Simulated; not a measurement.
**BPd2: a trial structure relaxed**

Aim: relax BPd2 from this start, cadmium chloride type (R-3m, No. 166), and see where it ends.

Program: an electronic-structure code. Level of theory: DFT PBE, scalar-relativistic, plane waves, PAW. These are calculated values, not measurements.

## (1) The structure to begin with

Symmetry: R-3m, No. 166, trigonal system. Conventional cell: a = 3.076 Å, b = 3.076 Å, c = 13.937 Å, α = 90.00°, β = 90.00°, γ = 120.00°. Around B (site symmetry -3m) lie 6 Pd at 2.12 Å. Pd (site symmetry 3m) is surrounded by 3 B at 2.12 Å.

Coordinates:

```
CELL_PARAMETERS angstrom
1.53822 0.88809 4.64581
-1.53822 0.88809 4.64581
0.00000 -1.77618 4.64581
ATOMIC_POSITIONS crystal
B 0.00000 0.00000 0.00000
Pd 0.75000 0.75000 0.75000
Pd 0.25000 0.25000 0.25000
```

## (2) Quick check of gap, pressure and forces

File input.yaml:

```yaml
crystal:
  lattice:
    - [1.5382178534, 0.8880904918, 4.6458114133]
    - [-1.5382178534, 0.8880904918, 4.6458114133]
    - [0.0, -1.7761809835, 4.6458114133]
  atoms:
    - { symbol: B, position: [0.0, 0.0, 0.0] }
    - { symbol: Pd, position: [0.75, 0.75, 0.75] }
    - { symbol: Pd, position: [0.25, 0.25, 0.25] }
basis:
  ecutwfc: 420
kpoints:
  mp_grid: { grid: [6, 6, 6] }
hamiltonian:
  xc: pbe
scf:
  occupations: { method: gaussian, width: 0.1 }
  lower_state_search: "off"
output:
  forces: true
  stress: true
  eigenvalues: true
```

Launch:

```
$ dft run input.yaml --threads 1 --pin off --max-ram 2560MiB --backend cpu --events-out ev --progress --plain --runs-dir out
```

What it wrote (excerpt; [...] marks lines left out):

```text
[...]
SCF converged after 6 iterations
Free energy (F): -14102.194604 eV
[...]
E sigma→0 (E₀):  -14102.191311 eV
Entropy (-TS):   -0.006587 eV (-2.196 meV/atom)
Fermi energy:    17.832942 eV
[...]
--- Forces (eV/Å), atoms counted from 1 ---
  atom   1  B      0.00000000     0.00000000    -0.00000000
  atom   2  Pd     0.00000000     0.00000000     0.07681114
  atom   3  Pd    -0.00000000    -0.00000000    -0.07681114
[...]
--- Stress (GPa, compression-positive) ---
        5.289139      -0.000000      -0.000000
       -0.000000       5.289139      -0.000000
       -0.000000      -0.000000       0.340123
  P = ⅓ Tr σ = 3.6395 GPa (36.395 kbar)
--- Band table (eV; the first three rows and the last of 32) ---
  k-point 0: bands = ["-67.3254", "-67.3014", "-33.1170", "-33.0483", "-33.0483", "-33.0112", "-33.0112", "-32.9079", "7.1060", "11.0300", "12.5581", "12.5581", "13.7329", "13.7329", "14.3844", "14.8444", "14.8444", "15.9983", "15.9983", "16.0612", "19.3877", "23.5565", "23.5565", "28.0779"]
[...]
```

It took 0.78 s on 1 thread of Intel Xeon 6975P-C (Granite Rapids), shared host; peak memory 0.35 GiB.

The probe gives pressure 3.6 GPa, largest force 0.08 eV/Å, gap on this mesh none (metal). By this gap the next run takes a mesh of 18×18×18.

## (3) Full relaxation

input.yaml, as its differences from that of step 2:

```diff
@@ -12,3 +12,3 @@
 kpoints:
-  mp_grid: { grid: [6, 6, 6] }
+  mp_grid: { grid: [18, 18, 18] }
 hamiltonian:
@@ -17,3 +17,2 @@
   occupations: { method: gaussian, width: 0.1 }
-  lower_state_search: "off"
 output:
@@ -22 +21,6 @@
   eigenvalues: true
+relax:
+  adjacent_minimum: "off"
+  f_tol: 0.01
+  max_steps: 80
+  cell: { stress_tol: 0.05 }
```

Launch:

```
$ dft run input.yaml --threads 1 --pin off --max-ram 2560MiB --backend cpu --events-out ev --progress --plain --runs-dir out
```

What it wrote:

```text
Warning: RAYON_NUM_THREADS=1 ignored (pool sized by the plan → 1); use --threads N
basis.fft_grid_basis auto: the FFT boxes are laid along the combinations [[1, 0, -1], [0, 1, -1], [0, 0, 1]] of the cell's own vectors, 3.076, 3.076 and 4.974 Å long. The dense box has 24×24×36 points. Along the cell's own vectors, as sized, it would have 36×36×36, 2.25 times as many. Of the 12 symmetry operations that the crystal satisfies within crystal.symmetry.tolerance (time reversal apart; of a slab, those that keep its plane) the dense box along the cell's own vectors carries 12, and the one as laid loses 8 of those. basis.fft_grid_basis: typed keeps the cell's own vectors: state it where this run's energies or levels are differenced outside the engine with another run's, or held beside a run that keeps those vectors.
Engine: dft, x86_64-unknown-linux-gnu
Pseudopotentials: kind: paw
Pseudopotential: B, paw, valence charge 3, recommended cutoff 420 eV (normal), B.paw
Pseudopotential: Pd, paw, valence charge 18, recommended cutoff 420 eV (normal), Pd.paw
Functional definition: PBE
  parameter kappa = 0.804
  parameter beta = 0.06672455060314922
  exchange = pbe_x(kappa = kappa, mu = beta*pi^2/3)
  correlation = pbe_c(beta = beta)
Crystal: 3 atoms, lattice volume = 38.079 Å³
Basis set: ecut = 420 eV, 729 PW (Γ), FFT grids on a1−a3, a2−a3, a3, exchange–correlation on 48×48×72 points (8 copies of the dense FFT grid, shifted against one another)
Bands: 24, of which v1, the nominal top of the filled ones, is band 20 counted from 1 (19 counted from 0)
Symmetry: 12 space group operations
Space group: R-3m (ITA 166), of the structure as read, at distance tolerance 3.4e-5 Å
k-points: 580 of 5832
Non-local potential: B, projectors of the file, l = 0: 2, l = 1: 2, l = 2: 1
Non-local potential: Pd, projectors of the file, l = 0: 2, l = 1: 2, l = 2: 2, l = 3: 1
PAW form: soft (Blöchl's): semilocal exchange-correlation on the pseudo side does not see the compensation charge
PAW one-centre angular grid: B, 110 points (default); XC on 64 Gauss nodes
PAW one-centre angular grid: Pd, 590 points (default); XC on 64 Gauss nodes
Initial density: superposition of atomic densities (neutral atoms: chi_scale 0, normalization atom), corrected by the library's trained network
Initial wavefunctions: pseudopotential atomic-orbital guess
Functional: x = pbe(κ = 0.804, μ = 0.2195149727645171), c = pbe(β = 0.06672455060314922)
SCF iter   1: F=—  HF=-14102.193695 eV  |F-HF|=—  |Δ(HF+E_count)|=         —  Δρ=6.02e-3  dr2=1.41e-2  ethr=1.77e-3  ⟨swp⟩=5.2  Hψ=60607  notcnv=0
preconditioner: auto → Kerker (q_TF=auto, 2.739 Å⁻¹)  [metal: Δε(μ)=0.015 eV  Ē_g=8.730 eV  σ=0.100 eV  W_gap=0.09  n_scr=16 (ndim 8)  ℏωp=28.9 eV  f_vac=0.000  D(μ)=0.77/eV (n_scr^D=2)]
SCF iter   2: F=—  HF=-14102.192685 eV  |F-HF|=—  |Δ(HF+E_count)|=   1.01e-3  Δρ=3.46e-3  dr2=5.62e-3  ethr=3.62e-5  ⟨swp⟩=1.0  Hψ=18605  notcnv=0
SCF iter   3: F=—  HF=-14102.191893 eV  |F-HF|=—  |Δ(HF+E_count)|=   7.92e-4  Δρ=4.49e-4  dr2=1.79e-4  ethr=1.44e-5  ⟨swp⟩=2.3  Hψ=19123  notcnv=0
SCF iter   4: F=—  HF=-14102.191861 eV  |F-HF|=—  |Δ(HF+E_count)|=   3.19e-5  Δρ=1.86e-4  dr2=1.61e-5  ethr=4.59e-7  ⟨swp⟩=2.2  Hψ=19460  notcnv=0
SCF iter   5: F=—  HF=-14102.191859 eV  |F-HF|=—  |Δ(HF+E_count)|=   1.95e-6  Δρ=5.00e-5  dr2=8.47e-7  ethr=4.14e-8  ⟨swp⟩=2.4  Hψ=19183  notcnv=0
SCF iter   6: F=-14102.191859 eV  HF=-14102.191859 eV  |F-HF|=5.38e-9  |Δ(HF+E_count)|=   1.44e-8  Δρ=1.36e-5  dr2=4.53e-8  ethr=2.56e-10  ⟨swp⟩=5.7  Hψ=55270  notcnv=0
SCF 1 converged in 6 iterations: F = -14102.191859 eV  dr2 = 4.53e-8
relax step   1: F+E_penalty+E_count = -14102.19185924 eV  Δ(F+E_penalty+E_count) = +0.000e0 eV  max|allowed force component| = 1.187e-1 eV/Å  Δτ_max = 0.0000 Å  P = +3.653 GPa  Ω = 38.079 Å³  (6 SCF iters, dr2 threshold 1.00e-7 eV, accepted)
Crystal: 3 atoms, lattice volume = 38.934 Å³
Basis set: ecut = 420 eV, 741 PW (Γ), FFT grids on a1−a3, a2−a3, a3, exchange–correlation on 48×48×72 points (8 copies of the dense FFT grid, shifted against one another)
Initial density: handed on by an earlier stage of this run
Initial wavefunctions: those handed on with the density
iter 1 solved again at ethr=2.93e-5 eV; its pass at ethr=3.10e-3 eV (dr2=1.14e-2 eV) is discarded
SCF iter   1: F=—  HF=-14102.219137 eV  |F-HF|=—  |Δ(HF+E_count)|=         —  Δρ=5.07e-3  dr2=1.14e-2  ethr=2.93e-5  ⟨swp⟩=1.0  Hψ=68231  notcnv=0
preconditioner: auto → Kerker (q_TF=auto, 2.729 Å⁻¹)  [metal: Δε(μ)=0.003 eV  Ē_g=8.579 eV  σ=0.100 eV  W_gap=0.02  n_scr=14 (ndim 8)  ℏωp=28.5 eV  f_vac=0.000  D(μ)=0.71/eV (n_scr^D=2)]
SCF iter   2: F=—  HF=-14102.217716 eV  |F-HF|=—  |Δ(HF+E_count)|=   1.42e-3  Δρ=2.92e-3  dr2=3.86e-3  ethr=2.92e-5  ⟨swp⟩=1.0  Hψ=13920  notcnv=0
SCF iter   3: F=—  HF=-14102.217023 eV  |F-HF|=—  |Δ(HF+E_count)|=   6.93e-4  Δρ=3.62e-4  dr2=4.17e-5  ethr=9.90e-6  ⟨swp⟩=2.2  Hψ=18513  notcnv=0
SCF iter   4: F=—  HF=-14102.217025 eV  |F-HF|=—  |Δ(HF+E_count)|=   1.84e-6  Δρ=9.34e-5  dr2=2.23e-6  ethr=1.07e-7  ⟨swp⟩=2.2  Hψ=20156  notcnv=0
iter 5 did not close the SCF: its close was put off for the readings that it lacked (scf_convergence_deferred on its scf_iter line)
SCF iter   5: F=-14102.217025 eV  HF=-14102.217025 eV  |F-HF|=2.19e-8  |Δ(HF+E_count)|=   4.80e-7  Δρ=2.67e-5  dr2=2.55e-7  ethr=5.72e-9  ⟨swp⟩=2.0  Hψ=20403  notcnv=0
SCF iter   6: F=-14102.217025 eV  HF=-14102.217025 eV  |F-HF|=1.26e-8  |Δ(HF+E_count)|=   2.73e-8  Δρ=9.50e-6  dr2=4.00e-8  ethr=6.54e-10  ⟨swp⟩=2.2  Hψ=48985  notcnv=0
SCF 2 converged in 6 iterations: F = -14102.217025 eV  dr2 = 4.00e-8
relax step   2: F+E_penalty+E_count = -14102.21702544 eV  Δ(F+E_penalty+E_count) = -2.517e-2 eV  max|allowed force component| = 1.491e-3 eV/Å  Δτ_max = 0.0081 Å  P = -0.148 GPa  Ω = 38.934 Å³  energy of the carried Pulay correction = -6.463e-4 eV  (6 SCF iters, dr2 threshold 3.00e-7 eV, accepted)
Crystal: 3 atoms, lattice volume = 38.915 Å³
Basis set: ecut = 420 eV, 747 PW (Γ), FFT grids on a1−a3, a2−a3, a3, exchange–correlation on 48×48×72 points (8 copies of the dense FFT grid, shifted against one another)
iter 1 solved again at ethr=1.25e-5 eV; its pass at ethr=3.10e-3 eV (dr2=4.89e-3 eV) is discarded
SCF iter   1: F=—  HF=-14102.231695 eV  |F-HF|=—  |Δ(HF+E_count)|=         —  Δρ=4.88e-3  dr2=4.49e-3  ethr=1.25e-5  ⟨swp⟩=2.6  Hψ=74475  notcnv=0
preconditioner: auto → Kerker (q_TF=auto, 2.729 Å⁻¹)  [metal: Δε(μ)=0.013 eV  Ē_g=8.551 eV  σ=0.100 eV  W_gap=0.07  n_scr=14 (ndim 8)  ℏωp=28.5 eV  f_vac=0.000  D(μ)=0.74/eV (n_scr^D=2)]
SCF iter   2: F=—  HF=-14102.231272 eV  |F-HF|=—  |Δ(HF+E_count)|=   4.23e-4  Δρ=2.85e-3  dr2=1.72e-3  ethr=1.15e-5  ⟨swp⟩=1.0  Hψ=13920  notcnv=0
SCF iter   3: F=—  HF=-14102.231037 eV  |F-HF|=—  |Δ(HF+E_count)|=   2.35e-4  Δρ=2.99e-4  dr2=3.35e-5  ethr=4.40e-6  ⟨swp⟩=2.5  Hψ=20322  notcnv=0
SCF iter   4: F=—  HF=-14102.231034 eV  |F-HF|=—  |Δ(HF+E_count)|=   2.87e-6  Δρ=1.05e-4  dr2=5.34e-6  ethr=8.59e-8  ⟨swp⟩=2.2  Hψ=22845  notcnv=0
SCF iter   5: F=—  HF=-14102.231034 eV  |F-HF|=—  |Δ(HF+E_count)|=   2.44e-7  Δρ=3.18e-5  dr2=5.71e-7  ethr=1.37e-8  ⟨swp⟩=2.5  Hψ=20175  notcnv=0
SCF iter   6: F=-14102.231034 eV  HF=-14102.231034 eV  |F-HF|=1.35e-10  |Δ(HF+E_count)|=   2.25e-9  Δρ=9.60e-6  dr2=2.23e-8  ethr=7.69e-10  ⟨swp⟩=4.5  Hψ=49588  notcnv=0
SCF 3 converged in 6 iterations: F = -14102.231034 eV  dr2 = 2.23e-8
relax step   3: F+E_penalty+E_count = -14102.23103356 eV  Δ(F+E_penalty+E_count) = -1.401e-2 eV  max|allowed force component| = 1.706e-1 eV/Å  Δτ_max = 0.0044 Å  P = -0.466 GPa  Ω = 38.915 Å³  energy of the carried Pulay correction = -6.319e-4 eV  (6 SCF iters, dr2 threshold 3.00e-7 eV, accepted)
Crystal: 3 atoms, lattice volume = 39.124 Å³
Basis set: ecut = 420 eV, 771 PW (Γ), FFT grids on a1−a3, a2−a3, a3, exchange–correlation on 48×48×72 points (8 copies of the dense FFT grid, shifted against one another)
iter 1 solved again at ethr=7.31e-6 eV; its pass at ethr=3.10e-3 eV (dr2=2.85e-3 eV) is discarded
SCF iter   1: F=—  HF=-14102.233276 eV  |F-HF|=—  |Δ(HF+E_count)|=         —  Δρ=3.68e-3  dr2=2.47e-3  ethr=7.31e-6  ⟨swp⟩=2.0  Hψ=77544  notcnv=0
preconditioner: auto → Kerker (q_TF=auto, 2.727 Å⁻¹)  [metal: Δε(μ)=0.006 eV  Ē_g=8.541 eV  σ=0.100 eV  W_gap=0.03  n_scr=14 (ndim 8)  ℏωp=28.5 eV  f_vac=0.000  D(μ)=0.80/eV (n_scr^D=2)]
SCF iter   2: F=—  HF=-14102.233050 eV  |F-HF|=—  |Δ(HF+E_count)|=   2.25e-4  Δρ=2.12e-3  dr2=8.54e-4  ethr=6.34e-6  ⟨swp⟩=1.0  Hψ=13920  notcnv=0
SCF iter   3: F=—  HF=-14102.232969 eV  |F-HF|=—  |Δ(HF+E_count)|=   8.19e-5  Δρ=2.25e-4  dr2=1.14e-5  ethr=2.19e-6  ⟨swp⟩=2.1  Hψ=20560  notcnv=0
SCF iter   4: F=—  HF=-14102.232970 eV  |F-HF|=—  |Δ(HF+E_count)|=   1.34e-6  Δρ=6.40e-5  dr2=1.57e-6  ethr=2.93e-8  ⟨swp⟩=2.6  Hψ=23301  notcnv=0
iter 5 did not close the SCF: its close was put off for the readings that it lacked (scf_convergence_deferred on its scf_iter line)
SCF iter   5: F=-14102.232970 eV  HF=-14102.232970 eV  |F-HF|=7.14e-9  |Δ(HF+E_count)|=   2.14e-7  Δρ=2.49e-5  dr2=2.33e-7  ethr=4.02e-9  ⟨swp⟩=2.5  Hψ=21491  notcnv=0
SCF iter   6: F=-14102.232970 eV  HF=-14102.232970 eV  |F-HF|=1.97e-8  |Δ(HF+E_count)|=   4.18e-8  Δρ=9.21e-6  dr2=4.03e-8  ethr=5.96e-10  ⟨swp⟩=2.3  Hψ=50040  notcnv=0
SCF 4 converged in 6 iterations: F = -14102.232970 eV  dr2 = 4.03e-8
relax step   4: F+E_penalty+E_count = -14102.23297013 eV  Δ(F+E_penalty+E_count) = -1.937e-3 eV  max|allowed force component| = 8.075e-2 eV/Å  Δτ_max = 0.0178 Å  P = -0.400 GPa  Ω = 39.124 Å³  energy of the carried Pulay correction = -7.874e-4 eV  (6 SCF iters, dr2 threshold 3.00e-7 eV, accepted)
Crystal: 3 atoms, lattice volume = 38.961 Å³
iter 1 solved again at ethr=1.42e-6 eV; its pass at ethr=3.10e-3 eV (dr2=5.53e-4 eV) is discarded
SCF iter   1: F=—  HF=-14102.233901 eV  |F-HF|=—  |Δ(HF+E_count)|=         —  Δρ=1.15e-3  dr2=5.65e-4  ethr=1.42e-6  ⟨swp⟩=2.0  Hψ=65105  notcnv=0
preconditioner: auto → Kerker (q_TF=auto, 2.729 Å⁻¹)  [metal: Δε(μ)=0.003 eV  Ē_g=8.566 eV  σ=0.100 eV  W_gap=0.02  n_scr=14 (ndim 8)  ℏωp=28.5 eV  f_vac=0.000  D(μ)=0.79/eV (n_scr^D=2)]
SCF iter   2: F=—  HF=-14102.233829 eV  |F-HF|=—  |Δ(HF+E_count)|=   7.21e-5  Δρ=6.66e-4  dr2=1.89e-4  ethr=1.42e-6  ⟨swp⟩=1.0  Hψ=13920  notcnv=0
SCF iter   3: F=—  HF=-14102.233792 eV  |F-HF|=—  |Δ(HF+E_count)|=   3.65e-5  Δρ=7.60e-5  dr2=2.09e-6  ethr=4.84e-7  ⟨swp⟩=2.0  Hψ=19288  notcnv=0
iter 4 did not close the SCF: its close was put off for the readings that it lacked (scf_convergence_deferred on its scf_iter line)
SCF iter   4: F=-14102.233792 eV  HF=-14102.233792 eV  |F-HF|=1.76e-8  |Δ(HF+E_count)|=   2.36e-7  Δρ=1.84e-5  dr2=9.13e-8  ethr=5.37e-9  ⟨swp⟩=2.1  Hψ=20344  notcnv=0
iter 5 did not close the SCF: its close was put off for the readings that it lacked (scf_convergence_deferred on its scf_iter line)
SCF iter   5: F=-14102.233792 eV  HF=-14102.233792 eV  |F-HF|=9.60e-9  |Δ(HF+E_count)|=   5.38e-9  Δρ=6.58e-6  dr2=1.94e-8  ethr=2.34e-10  ⟨swp⟩=2.4  Hψ=23291  notcnv=0
SCF iter   6: F=-14102.233792 eV  HF=-14102.233792 eV  |F-HF|=5.28e-11  |Δ(HF+E_count)|=   1.63e-9  Δρ=1.44e-6  dr2=8.33e-10  ethr=4.97e-11  ⟨swp⟩=2.0  Hψ=40049  notcnv=0
SCF 5 converged in 6 iterations: F = -14102.233792 eV  dr2 = 8.33e-10
relax step   5: F+E_penalty+E_count = -14102.23379178 eV  Δ(F+E_penalty+E_count) = -8.217e-4 eV  max|allowed force component| = 3.118e-5 eV/Å  Δτ_max = 0.0064 Å  P = -0.021 GPa  Ω = 38.961 Å³  energy of the carried Pulay correction = -6.659e-4 eV  (6 SCF iters, dr2 threshold 3.00e-7 eV, accepted)
Basis set: ecut = 420 eV, 771 PW (Γ), FFT grids on a1−a3, a2−a3, a3, exchange–correlation on 48×48×64 points (8 copies of the dense FFT grid, shifted against one another)
Initial wavefunctions: pseudopotential atomic-orbital guess (no wavefunctions were taken with the density)
iter 1 solved again at ethr=1.52e-8 eV; its pass at ethr=3.10e-3 eV (dr2=5.91e-6 eV) is discarded
SCF iter   1: F=—  HF=-14102.234791 eV  |F-HF|=—  |Δ(HF+E_count)|=         —  Δρ=3.80e-4  dr2=3.03e-6  ethr=1.52e-8  ⟨swp⟩=3.4  Hψ=97920  notcnv=0
preconditioner: auto → Kerker (q_TF=auto, 2.729 Å⁻¹)  [metal: Δε(μ)=0.004 eV  Ē_g=8.566 eV  σ=0.100 eV  W_gap=0.02  n_scr=14 (ndim 8)  ℏωp=28.5 eV  f_vac=0.000  D(μ)=0.79/eV (n_scr^D=2)]
SCF iter   2: F=—  HF=-14102.234904 eV  |F-HF|=—  |Δ(HF+E_count)|=   1.13e-4  Δρ=1.93e-4  dr2=7.55e-7  ethr=7.76e-9  ⟨swp⟩=1.0  Hψ=13920  notcnv=0
SCF iter   3: F=—  HF=-14102.234942 eV  |F-HF|=—  |Δ(HF+E_count)|=   3.74e-5  Δρ=8.09e-6  dr2=4.93e-9  ethr=1.94e-9  ⟨swp⟩=2.1  Hψ=20768  notcnv=0
SCF iter   4: F=—  HF=-14102.234942 eV  |F-HF|=—  |Δ(HF+E_count)|=   2.56e-8  Δρ=1.25e-6  dr2=4.06e-10  ethr=1.26e-11  ⟨swp⟩=2.0  Hψ=22318  notcnv=0
iter 5 did not close the SCF: its close was put off for the readings that it lacked (scf_convergence_deferred on its scf_iter line)
SCF iter   5: F=-14102.234942 eV  HF=-14102.234942 eV  |F-HF|=2.55e-11  |Δ(HF+E_count)|=  1.82e-12  Δρ=3.21e-7  dr2=2.48e-11  ethr=1.04e-12  ⟨swp⟩=2.7  Hψ=24569  notcnv=0
SCF iter   6: F=-14102.234942 eV  HF=-14102.234942 eV  |F-HF|=0.00e0  |Δ(HF+E_count)|=  2.73e-11  Δρ=6.83e-8  dr2=2.35e-12  ethr=1.00e-12  ⟨swp⟩=4.0  Hψ=59154  notcnv=0
SCF 6 converged in 6 iterations: F = -14102.234942 eV  dr2 = 2.35e-12
relax step   6: F+E_penalty+E_count = -14102.23494187 eV  Δ(F+E_penalty+E_count) = -1.150e-3 eV  max|allowed force component| = 8.375e-4 eV/Å  Δτ_max = 0.0000 Å  P = +0.003 GPa  Ω = 38.961 Å³  stress off target by 4.32e-2 GPa  SCF on the basis re-selected at this cell (its energy is not comparable with the rows above)  (6 SCF iters)
basis re-selected at this cell: Δ(F+E_penalty+E_count) = -1.150e-3 eV, ΔP = +0.024 GPa vs the last step (what re-selecting the basis moved, of the pressure what is left beyond the Pulay correction that the steps carried, after the strain that the cell walked since its last selection, with what the two solves' SCF thresholds leave and, on support functions, any second-order correction that the steps lacked; it is no measure of the basis error at this ecutwfc). The dense FFT grid was sized anew with the basis: this SCF ran on 24×24×32 points, the steps before it on 24×24×36, so part of this shift can come from that change (see relax.cell in the input reference). This SCF's stress stands 4.32e-2 GPa from its target on what of the cell is left free (relax.cell.stress_tol is 5.00e-2 GPa) and its largest allowed force component is 8.37e-4 eV/Å (relax.f_tol is 1.00e-2 eV/Å): within both
SCF converged after 6 iterations
Free energy (F): -14102.234942 eV
Harris-Foulkes:  -14102.234942 eV  (|F-HF|=0.00e0)
Internal energy: -14102.231011 eV  (E = F + TS)
E sigma→0 (E₀):  -14102.232976 eV
Entropy (-TS):   -0.003931 eV (-1.310 meV/atom)
Fermi energy:    17.396342 eV
--- Per-component energies (eV) ---
  E_band       = -369.665899
  E_kinetic    = 1072.270722
  E_local      = -4097.332412  (includes V_loc(G=0)·N_el)
  E_nonlocal   = 445.550877
  E_hartree    = 1666.080489
  E_xc         = -369.233265
  E_vxc        = -461.150310  (∫ρ·V_xc dr)
  E_paw        = -7578.761305  (= ΣΔE_a)
  E_vpaw       = -661.166115  (= ΣTr[D̂ρ^β])
  E_aug_tail   = 0.000354  (compensation charges beyond the density's cutoff)
  E_ewald      = -5240.806471
  E_smearing   = -0.003931  (= −TS)
  E_closure    = -0.000000  (closes the sum)
  Σ components = -14102.234942   (vs F -14102.234942, Δ=0.00e0)
--- Forces (eV/Å), atoms counted from 1 ---
  atom   1  B      0.00000000     0.00000000    -0.00000000
  atom   2  Pd    -0.00000000    -0.00000000    -0.00083747
  atom   3  Pd     0.00000000     0.00000000     0.00083747
  max |Σ_I F_I| component: 4.63e-18 eV/Å
--- Stress (GPa, compression-positive) ---
        0.026602      -0.000000      -0.000000
       -0.000000       0.026602      -0.000000
       -0.000000      -0.000000      -0.043151
  P = ⅓ Tr σ = 0.0034 GPa (0.034 kbar)
--- Band table (eV; the first three rows and the last of 580) ---
  k-point 0: bands = ["-67.8138", "-67.7814", "-33.5804", "-33.5742", "-33.5742", "-33.5164", "-33.5164", "-33.3429", "6.8595", "10.7272", "11.7960", "11.7960", "12.9146", "12.9146", "14.4507", "14.5361", "14.5361", "15.7872", "15.7872", "16.4783", "19.5963", "22.8753", "22.8753", "26.5480"]
  k-point 1: bands = ["-67.8134", "-67.7815", "-33.5786", "-33.5756", "-33.5743", "-33.5186", "-33.5173", "-33.3445", "6.9136", "10.7756", "11.7540", "11.8178", "12.9076", "12.9422", "14.4562", "14.4946", "14.5449", "15.4982", "15.7641", "16.8226", "19.6201", "22.7800", "22.8475", "26.6721"]
  k-point 2: bands = ["-67.8124", "-67.7819", "-33.5795", "-33.5744", "-33.5730", "-33.5246", "-33.5198", "-33.3493", "7.0715", "10.9169", "11.6447", "11.8795", "12.8863", "13.0245", "14.3447", "14.5063", "14.5720", "15.0634", "15.6971", "17.3986", "19.7115", "22.4975", "22.7642", "26.9955"]
  k-point 579: bands = ["-67.8000", "-67.7953", "-33.5488", "-33.5488", "-33.5421", "-33.5421", "-33.4784", "-33.4468", "7.5806", "10.5832", "12.1976", "12.1976", "13.6251", "13.6251", "13.7365", "14.1909", "14.1909", "14.2691", "14.4475", "14.4475", "22.5731", "23.1724", "23.1724", "26.4781"]
--- Relaxed structure (5 steps of the walk, 5 accepted, 1 SCFs on fresh bases) ---
  F+E_penalty+E_count = -14102.23494187 eV   max|allowed force component| = 8.375e-4 eV/Å   (the final SCF, on the basis selected at the relaxed cell)
  cell:  # Å, volume = 38.9606 Å³
    - [1.6053248789475758, 0.926834751012843, 4.364239962233355]
    - [-1.6053248789475758, 0.926834751012843, 4.364239962233355]
    - [-2.9195559731304213e-18, -1.8536695019787164, 4.36423996224333]
  atoms:
    - { symbol: B, position: [2.0744175317116173e-20, 2.0744175317115923e-20, 2.0744175314146955e-20] }
    - { symbol: Pd, position: [0.7489182919354862, 0.7489182919354862, 0.7489182919354864] }
    - { symbol: Pd, position: [0.2510817080645139, 0.2510817080645139, 0.2510817080645139] }
```

It took 68 s on 1 thread of Intel Xeon 6975P-C (Granite Rapids), shared host; peak memory 0.72 GiB.

Step by step:

```
step  E - E(step 1) (eV/cell)  largest force component (eV/Å)  pressure (GPa)  volume (Å³)
   1                   0.0000                          0.1187            3.65        38.08
   2                  -0.0252                          0.0015           -0.15        38.93
   3                  -0.0392                          0.1706           -0.47        38.92
   4                  -0.0411                          0.0808           -0.40        39.12
   5                  -0.0419                          0.0000           -0.02        38.96
   6                  -0.0431                          0.0008            0.00        38.96
```

Step 1 is the start. Step 6 repeats the geometry before it on a plane-wave basis chosen anew for that cell, so its energy need not be comparable with the rows above.

Lengths and angles in the start's conventional setting:

|  | before | after | change |
| --- | --- | --- | --- |
| a (Å) | 3.076 | 3.211 | +4.4 % |
| b (Å) | 3.076 | 3.211 | +4.4 % |
| c (Å) | 13.937 | 13.093 | -6.1 % |
| volume (Å³/atom) | 12.69 | 12.99 | +2.3 % |
| shortest distance (Å) | 2.122 | 2.144 | +1.0 % |
| space group (0.01 Å) | R-3m | R-3m | same |

Forces and stress were held to the start's 12 operations: a distortion of lower symmetry was not tested.

(Continued in part 2 of 2.)
